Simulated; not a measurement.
# WSe: magnetic states, part 2 of 2

This session on WSe sets out to find which magnetic order is lowest.

DFT PBEsol, scalar-relativistic, plane waves, PAW. The steps go on from the part before.

## 3. Start: antiferromagnetic, doubled cell, propagation vector (0, 0, 1/2)

The input, input.yaml:

```yaml
crystal:
  lattice:
    - [0.0, 2.5823482566, 2.5823482566]
    - [2.5823482566, 0.0, 2.5823482566]
    - [5.1646965132, 5.1646965132, 0.0]
  atoms:
    - { symbol: W, position: [1.0, 0.0, 0.0], spin: 1.0 }
    - { symbol: Se, position: [0.5, 0.5, 0.25] }
    - { symbol: W, position: [1.0, 0.0, 0.5], spin: -1.0 }
    - { symbol: Se, position: [0.5, 0.5, 0.75] }
basis:
  ecutwfc: 420
kpoints:
  mp_grid: { grid: [14, 14, 7] }
hamiltonian:
  xc: pbesol
scf:
  occupations: { method: gaussian, width: 0.1 }
  lower_state_search: "off"
output:
  forces: true
  stress: true
  eigenvalues: true
  populations: true
magnetization:
  spin_polarized: true
```

Run with:

```bash
dft run input.yaml --threads 1 --pin off --max-ram 2560MiB --backend cpu --events-out ev --progress --plain --runs-dir out
```

Output:

```text
Warning: RAYON_NUM_THREADS=1 ignored (pool sized by the plan → 1); use --threads N
Engine: dft, x86_64-unknown-linux-gnu
Pseudopotentials: kind: paw
Pseudopotential: W, paw, valence charge 14, recommended cutoff 420 eV (normal), W.paw
Pseudopotential: Se, paw, valence charge 16, recommended cutoff 420 eV (normal), Se.paw
Functional definition: PBEsol
  exchange = pbesol_x
  correlation = pbesol_c
Crystal: 4 atoms, lattice volume = 68.882 Å³
Basis set: ecut = 420 eV, 1297 PW (Γ), exchange–correlation on 50×50×100 points (8 copies of the dense FFT grid, shifted against one another)
Bands: 38, of which v1, the nominal top of the filled ones, is band 30 counted from 1 (29 counted from 0)
Symmetry: 12 space group operations
Space group: R-3m (ITA 166), of the structure as read, at distance tolerance 4.1e-5 Å
Magnetic group: BNS 166.102 (UNI 1332), of the structure as read, at distance tolerance 4.1e-5 Å
k-points: 144 of 1372
Non-local potential: W, projectors of the file, l = 0: 3, l = 1: 2, l = 2: 2, l = 3: 1
Non-local potential: Se, projectors of the file, l = 0: 2, l = 1: 2, l = 2: 3, l = 3: 1
PAW form: soft (Blöchl's): semilocal exchange-correlation on the pseudo side does not see the compensation charge
PAW frozen core: W, regenerated for the run's functional, and the local potential with it (the file was generated under x = pbe(κ = 0.804, μ = 0.2195149727645171), c = pbe(β = 0.06672455060314922))
PAW frozen core: Se, regenerated for the run's functional, and the local potential with it (the file was generated under x = pbe(κ = 0.804, μ = 0.2195149727645171), c = pbe(β = 0.06672455060314922))
PAW one-centre angular grid: W, 590 points (default); XC on 64 Gauss nodes
PAW one-centre angular grid: Se, 590 points (default); XC on 64 Gauss nodes
Initial density: superposition of atomic densities (chi_scale 0.1, normalization cell)
Starting moments: Σ|m| = 2 μB on 2 of 4 sites
Starting magnetic order: antiferromagnet; a translation exchanges its spin sublattices: spin-degenerate at every k-point
Initial wavefunctions: pseudopotential atomic-orbital guess
Functional: x = pbesol(κ = 0.804, μ = 0.12345679012345678), c = pbesol(β = 0.046)
iter 1 solved again at ethr=1.93e-4 eV; its pass at ethr=3.10e-3 eV (dr2=1.16e-1 eV) is discarded
SCF iter   1: F=—  HF=-31356.920707 eV  |F-HF|=—  |Δ(HF+E_count)|=         —  Δρ=2.53e-2 (↑2.53e-2 ↓2.53e-2)  dr2=1.17e-1  dr2_m=3.45e-1  M=0.000 μB ∫|m|=1.026 μB  β_m=0.30  ethr=1.93e-4  ⟨swp⟩=1.0  Hψ=27522  notcnv=0
preconditioner: auto → Kerker (q_TF=auto, 2.666 Å⁻¹)  [metal: Δε(μ)=0.002 eV  Ē_g=8.362 eV  σ=0.100 eV  W_gap=0.01  n_scr=28 (ndim 8)  ℏωp=21.9 eV  f_vac=0.000  D(μ)=6.32/eV (n_scr^D=90)]
spin=Collinear: Kerker preconditioning applied to the charge; magnetization (m = ρ↑ − ρ↓) channel mixes plain (no charge-response kernel on spin).
SCF iter   2: F=—  HF=-31356.972861 eV  |F-HF|=—  |Δ(HF+E_count)|=   5.22e-2  Δρ=1.89e-2 (↑1.89e-2 ↓1.89e-2)  dr2=6.84e-2  dr2_m=1.91e-1  M=0.000 μB ∫|m|=0.942 μB  β_m=0.30  ethr=1.93e-4  ⟨swp⟩=2.0  Hψ=6201  notcnv=0
SCF iter   3: F=—  HF=-31357.006825 eV  |F-HF|=—  |Δ(HF+E_count)|=   3.40e-2  Δρ=1.30e-2 (↑1.30e-2 ↓1.30e-2)  dr2=4.41e-3  dr2_m=1.06e-1  M=0.000 μB ∫|m|=0.873 μB  β_m=0.30  ethr=1.14e-4  ⟨swp⟩=2.0  Hψ=8784  notcnv=0
SCF iter   4: F=—  HF=-31357.020567 eV  |F-HF|=—  |Δ(HF+E_count)|=   1.37e-2  Δρ=9.98e-3 (↑9.98e-3 ↓9.98e-3)  dr2=9.51e-4  dr2_m=6.26e-2  M=0.000 μB ∫|m|=0.800 μB  β_m=0.30  ethr=7.36e-6  ⟨swp⟩=2.0  Hψ=8117  notcnv=0
SCF iter   5: F=—  HF=-31357.029775 eV  |F-HF|=—  |Δ(HF+E_count)|=   9.21e-3  Δρ=7.77e-3 (↑7.77e-3 ↓7.77e-3)  dr2=2.73e-4  dr2_m=3.80e-2  M=0.000 μB ∫|m|=0.735 μB  β_m=0.30  ethr=1.59e-6  ⟨swp⟩=2.0  Hψ=8141  notcnv=0
SCF iter   6: F=—  HF=-31357.035973 eV  |F-HF|=—  |Δ(HF+E_count)|=   6.20e-3  Δρ=6.13e-3 (↑6.13e-3 ↓6.13e-3)  dr2=1.25e-5  dr2_m=2.37e-2  M=0.000 μB ∫|m|=0.678 μB  β_m=0.30  ethr=4.55e-7  ⟨swp⟩=2.0  Hψ=8161  notcnv=0
SCF iter   7: F=—  HF=-31357.040200 eV  |F-HF|=—  |Δ(HF+E_count)|=   4.23e-3  Δρ=4.94e-3 (↑4.94e-3 ↓4.94e-3)  dr2=1.01e-5  dr2_m=1.54e-2  M=0.000 μB ∫|m|=0.625 μB  β_m=0.30  ethr=2.08e-8  ⟨swp⟩=2.9  Hψ=10325  notcnv=0
SCF iter   8: F=—  HF=-31357.043273 eV  |F-HF|=—  |Δ(HF+E_count)|=   3.07e-3  Δρ=4.06e-3 (↑4.06e-3 ↓4.06e-3)  dr2=7.95e-6  dr2_m=1.04e-2  M=0.000 μB ∫|m|=0.577 μB  β_m=0.30  ethr=1.68e-8  ⟨swp⟩=2.8  Hψ=10264  notcnv=0
Mixer restart at iter 8: flushing history
spin-set hold released at iteration 8 (site moments contracting): the magnetisation degrees of freedom join the quasi-Newton model from the next iteration; the mixer history was flushed
SCF iter   9: F=—  HF=-31357.045616 eV  |F-HF|=—  |Δ(HF+E_count)|=   2.34e-3  Δρ=3.41e-3 (↑3.41e-3 ↓3.41e-3)  dr2=1.22e-5  dr2_m=7.34e-3  M=0.000 μB ∫|m|=0.532 μB  β_m=0.45  ethr=1.33e-8  ⟨swp⟩=2.8  Hψ=10257  notcnv=0
SCF iter  10: F=—  HF=-31357.052317 eV  |F-HF|=—  |Δ(HF+E_count)|=   6.70e-3  Δρ=1.65e-3 (↑1.65e-3 ↓1.65e-3)  dr2=7.93e-6  dr2_m=1.72e-3  M=0.000 μB ∫|m|=0.352 μB  β_m=0.82  ethr=1.33e-8  ⟨swp⟩=3.8  Hψ=12717  notcnv=0
SCF iter  11: F=—  HF=-31357.057095 eV  |F-HF|=—  |Δ(HF+E_count)|=   4.78e-3  Δρ=3.01e-4 (↑3.01e-4 ↓3.01e-4)  dr2=3.53e-6  dr2_m=5.55e-5  M=0.000 μB ∫|m|=0.068 μB  β_m=0.91  ethr=1.32e-8  ⟨swp⟩=4.0  Hψ=15447  notcnv=0
SCF iter  12: F=—  HF=-31357.057303 eV  |F-HF|=—  |Δ(HF+E_count)|=   2.08e-4  Δρ=7.39e-5 (↑7.39e-5 ↓7.39e-5)  dr2=1.20e-6  dr2_m=3.02e-6  M=0.000 μB ∫|m|=0.007 μB  β_m=0.96  ethr=5.88e-9  ⟨swp⟩=3.0  Hψ=12553  notcnv=0
SCF iter  13: F=—  HF=-31357.057309 eV  |F-HF|=—  |Δ(HF+E_count)|=   6.00e-6  Δρ=3.28e-5 (↑3.28e-5 ↓3.28e-5)  dr2=6.17e-7  dr2_m=5.86e-7  M=0.000 μB ∫|m|=0.003 μB  β_m=0.88  ethr=2.00e-9  ⟨swp⟩=2.1  Hψ=9953  notcnv=0
SCF iter  14: F=—  HF=-31357.057309 eV  |F-HF|=—  |Δ(HF+E_count)|=   3.39e-7  Δρ=1.35e-5 (↑1.35e-5 ↓1.35e-5)  dr2=1.17e-8  dr2_m=1.07e-7  M=0.000 μB ∫|m|=0.001 μB  β_m=0.94  ethr=1.67e-10  ⟨swp⟩=4.0  Hψ=26844  notcnv=0
iter 15 did not close the SCF: its close was put off for a magnetic moment that had not settled (scf_convergence_deferred on its scf_iter line)
SCF iter  15: F=-31357.057310 eV  HF=-31357.057310 eV  |F-HF|=3.70e-9  |Δ(HF+E_count)|=   2.50e-7  Δρ=2.52e-6 (↑2.52e-6 ↓2.52e-6)  dr2=9.42e-10  dr2_m=3.66e-9  M=0.000 μB ∫|m|=0.000 μB  β_m=0.97  ethr=1.94e-11  ⟨swp⟩=4.7  Hψ=19310  notcnv=0
iter 16 did not close the SCF: its close was put off for a magnetic moment that had not settled (scf_convergence_deferred on its scf_iter line)
SCF iter  16: F=-31357.057310 eV  HF=-31357.057310 eV  |F-HF|=3.64e-11  |Δ(HF+E_count)|=   8.13e-9  Δρ=4.41e-7 (↑4.41e-7 ↓4.41e-7)  dr2=1.08e-10  dr2_m=9.73e-11  M=0.000 μB ∫|m|=0.000 μB  β_m=0.98  ethr=1.57e-12  ⟨swp⟩=1.0  Hψ=16414  notcnv=0
SCF iter  17: F=-31357.057310 eV  HF=-31357.057310 eV  |F-HF|=0.00e0  |Δ(HF+E_count)|=  1.35e-10  Δρ=9.68e-8 (↑9.68e-8 ↓9.68e-8)  dr2=9.35e-12  dr2_m=2.92e-12  M=0.000 μB ∫|m|=0.000 μB  ethr=1.00e-12  ⟨swp⟩=1.0  Hψ=14281  notcnv=0
WARN: the starting moments were not kept: the SCF closed with an absolute magnetisation of 4.0e-6 μB, where they sum to 2 μB in size (2 sites). That is at most 0.1 of that sum. Measured as dr2_m measures the in/out step, that magnetisation stands 2.0e-12 eV from none, at or under the dr2_threshold of 1.0e-7 eV: it is no larger than a step whose dr2_m would equal this threshold. The system may hold no moment; this SCF shows only that its start led to no more than that. To try another start: raise the starting moments (crystal.atoms[].spin, magnetization.per_species, magnetization.initial_magnetization, or on a non-collinear deck that types none of these the spinor_matrix: blocks that start its atoms; where the total moment is fixed, keep their sum and leave initial_magnetization as it is; typed ones take the place of any that the run laid by itself, positive ones on a crystal's lanthanoids without a Hubbard term where scf.initial_density.shell_occupations: [] is typed) or, if the notice of its spin-set hold's release reads "site moments contracting" or "site moments show no strong build", lengthen the hold (scf.mixing.spin_hold: { on: { confirm: 4 } }). Each may lead to a state that holds a moment. A second SCF, from the converged charge density, with the starting moments and any scf.initial_density.shell_occupations laid on it anew, would have followed, and was not run: the deck does not ask for one (magnetization.retry_lost_moments is false, the default). To let it run, set magnetization.retry_lost_moments: true and run the deck again, where that key's refused combinations let it; where memory then withholds it, that run's warning says so.
SCF 1 converged in 17 iterations: F = -31357.057310 eV  dr2 = 9.35e-12
SCF converged after 17 iterations
Magnetization: 0.0000 μB (30.0000 up, 30.0000 down)
Absolute magnetization: 0.0000 μB (∫|ρ↑−ρ↓|, with the PAW one-centre terms)
Spin contamination: 0.0000 ħ² per cell (⟨S²⟩ above its minimum at these occupations)
Per-site moments (μB) at R_I (Å): [(1.1779419820186163e-6, 1.0652186558475), (5.679347040615637e-16, 1.0652186558475), (-1.1779419820186163e-6, 1.0652186558475), (-5.679347068442931e-16, 1.0652186558475)]
Free energy (F): -31357.057310 eV
Harris-Foulkes:  -31357.057310 eV  (|F-HF|=0.00e0)
Internal energy: -31357.027229 eV  (E = F + TS)
E sigma→0 (E₀):  -31357.042269 eV
Entropy (-TS):   -0.030081 eV (-7.520 meV/atom)
Fermi energy:    18.185431 eV
--- Per-component energies (eV) ---
  E_band       = -810.060600
  E_kinetic    = 1146.634234
  E_local      = -5409.098890  (includes V_loc(G=0)·N_el)
  E_nonlocal   = -1168.346740
  E_hartree    = 2561.158374
  E_xc         = -737.018356
  E_vxc        = -673.832919  (∫ρ·V_xc dr)
  E_paw        = -20613.745497  (= ΣΔE_a)
  E_vpaw       = 172.268333  (= ΣTr[D̂ρ^β])
  E_aug_tail   = -0.001353  (compensation charges beyond the density's cutoff)
  E_ewald      = -7139.069486
  E_core_change = 2.460485  (= ΣΔE_core)
  E_smearing   = -0.030081  (= −TS)
  E_closure    = 0.000000  (closes the sum)
  Σ components = -31357.057310   (vs F -31357.057310, Δ=0.00e0)
--- Forces (eV/Å), atoms counted from 1 ---
  atom   1  W      0.00000000     0.00000000     0.00000000
  atom   2  Se     0.00000000     0.00000000    -0.00000000
  atom   3  W      0.00000000     0.00000000     0.00000000
  atom   4  Se    -0.00000000    -0.00000000     0.00000000
  max |Σ_I F_I| component: 1.01e-28 eV/Å
--- Stress (GPa, compression-positive) ---
       -0.002903      -0.000001       0.000001
       -0.000001      -0.002903       0.000001
        0.000001       0.000001      -0.002903
  P = ⅓ Tr σ = -0.0029 GPa (-0.029 kbar)
--- Band table (eV; the first three rows and the last of 288) ---
  k-point 0 ↑: bands = ["-56.2892", "-56.2859", "-31.4162", "-31.4162", "-31.4147", "-31.4147", "-31.3987", "-31.3987", "-31.3987", "-31.3984", "-31.3978", "-31.3978", "-20.6766", "-20.5696", "-20.5696", "-20.5632", "-20.5632", "-20.5632", "1.2772", "3.2670", "9.0375", "11.9710", "11.9710", "15.4862", "15.4862", "15.4862", "15.8657", "15.8657", "15.8657", "16.4056", "16.4056", "18.2428", "18.2428", "18.6520", "19.7690", "20.1330", "23.7975", "23.7975"]
  k-point 1 ↑: bands = ["-56.2891", "-56.2860", "-31.4161", "-31.4161", "-31.4148", "-31.4148", "-31.3987", "-31.3986", "-31.3986", "-31.3984", "-31.3978", "-31.3978", "-20.6710", "-20.5694", "-20.5694", "-20.5689", "-20.5635", "-20.5635", "1.3508", "3.1238", "9.2873", "12.0540", "12.0540", "14.6195", "14.8164", "14.8164", "16.0072", "16.0072", "16.3086", "17.1310", "17.1310", "18.0657", "18.0657", "18.2472", "20.2531", "20.7208", "23.0667", "23.0667"]
  k-point 2 ↑: bands = ["-56.2886", "-56.2865", "-31.4159", "-31.4159", "-31.4150", "-31.4150", "-31.3986", "-31.3985", "-31.3985", "-31.3984", "-31.3980", "-31.3980", "-20.6555", "-20.5848", "-20.5685", "-20.5685", "-20.5644", "-20.5644", "1.5656", "2.7650", "9.9668", "12.3019", "12.3019", "13.3759", "13.9882", "13.9882", "16.2522", "16.2522", "16.6073", "17.6316", "17.6316", "17.6584", "18.2942", "18.2942", "21.3640", "21.7966", "22.0372", "22.0372"]
  k-point 143 ↓: bands = ["-56.2851", "-56.2850", "-31.4156", "-31.4155", "-31.4146", "-31.4145", "-31.3982", "-31.3981", "-31.3981", "-31.3979", "-31.3974", "-31.3973", "-20.6427", "-20.6389", "-20.6281", "-20.6218", "-20.5883", "-20.5832", "3.0929", "3.1091", "10.3792", "10.5163", "11.6898", "11.7771", "12.1847", "12.2793", "17.1641", "17.4093", "17.5818", "17.9478", "18.6470", "18.7399", "19.0593", "19.2607", "20.4330", "21.0669", "23.5838", "24.3605"]
--- Löwdin populations: 4 sites ---
  site symbol       q [e]    m [muB]
     0      W     13.8722     0.0000
     1     Se     15.9545     0.0000
     2      W     13.8722    -0.0000
     3     Se     15.9545     0.0000
  spilling = 0.005777 (of n_electrons = 60.000000)
```

It took 19 s on 1 thread of Intel Xeon 6975P-C (Granite Rapids), shared host; peak memory 0.73 GiB.

This run gives -7839.2606 eV/atom at zero smearing, pressure 0.00 GPa and no gap on the mesh. The moments have vanished. The log warns that the starting moments were lost.

## 4. The magnetic starts in order of energy

All runs keep the base geometry. A propagation vector, in units of the reciprocal vectors, doubles the cell. Energies are extrapolated to zero smearing. Site moments are spin moments in atom-centred spheres that scale with the neighbour distance.

```
                                                          start                    ends  energy above the lowest (meV/atom)  site moments (μB)  gap on the mesh (eV)  pressure (GPa)  CPU time
                                                        no spin  non-magnetic (imposed)                                0.00               none                 metal             0.0     7.1 s
                                large parallel starting moments            non-magnetic                                0.00     none over 0.05                 metal             0.0     8.5 s
antiferromagnetic, doubled cell, propagation vector (0, 0, 1/2)            non-magnetic                                0.00     none over 0.05                 metal             0.0      19 s
```

## 5. Results

The summary covers parts 1 to 2.

| quantity | value |
| --- | --- |
| magnetic state | non-magnetic from all starts in the table |

All starts in the table end without moments: as far as tried, the cell is non-magnetic at this level. The runs treat W without spin-orbit coupling.
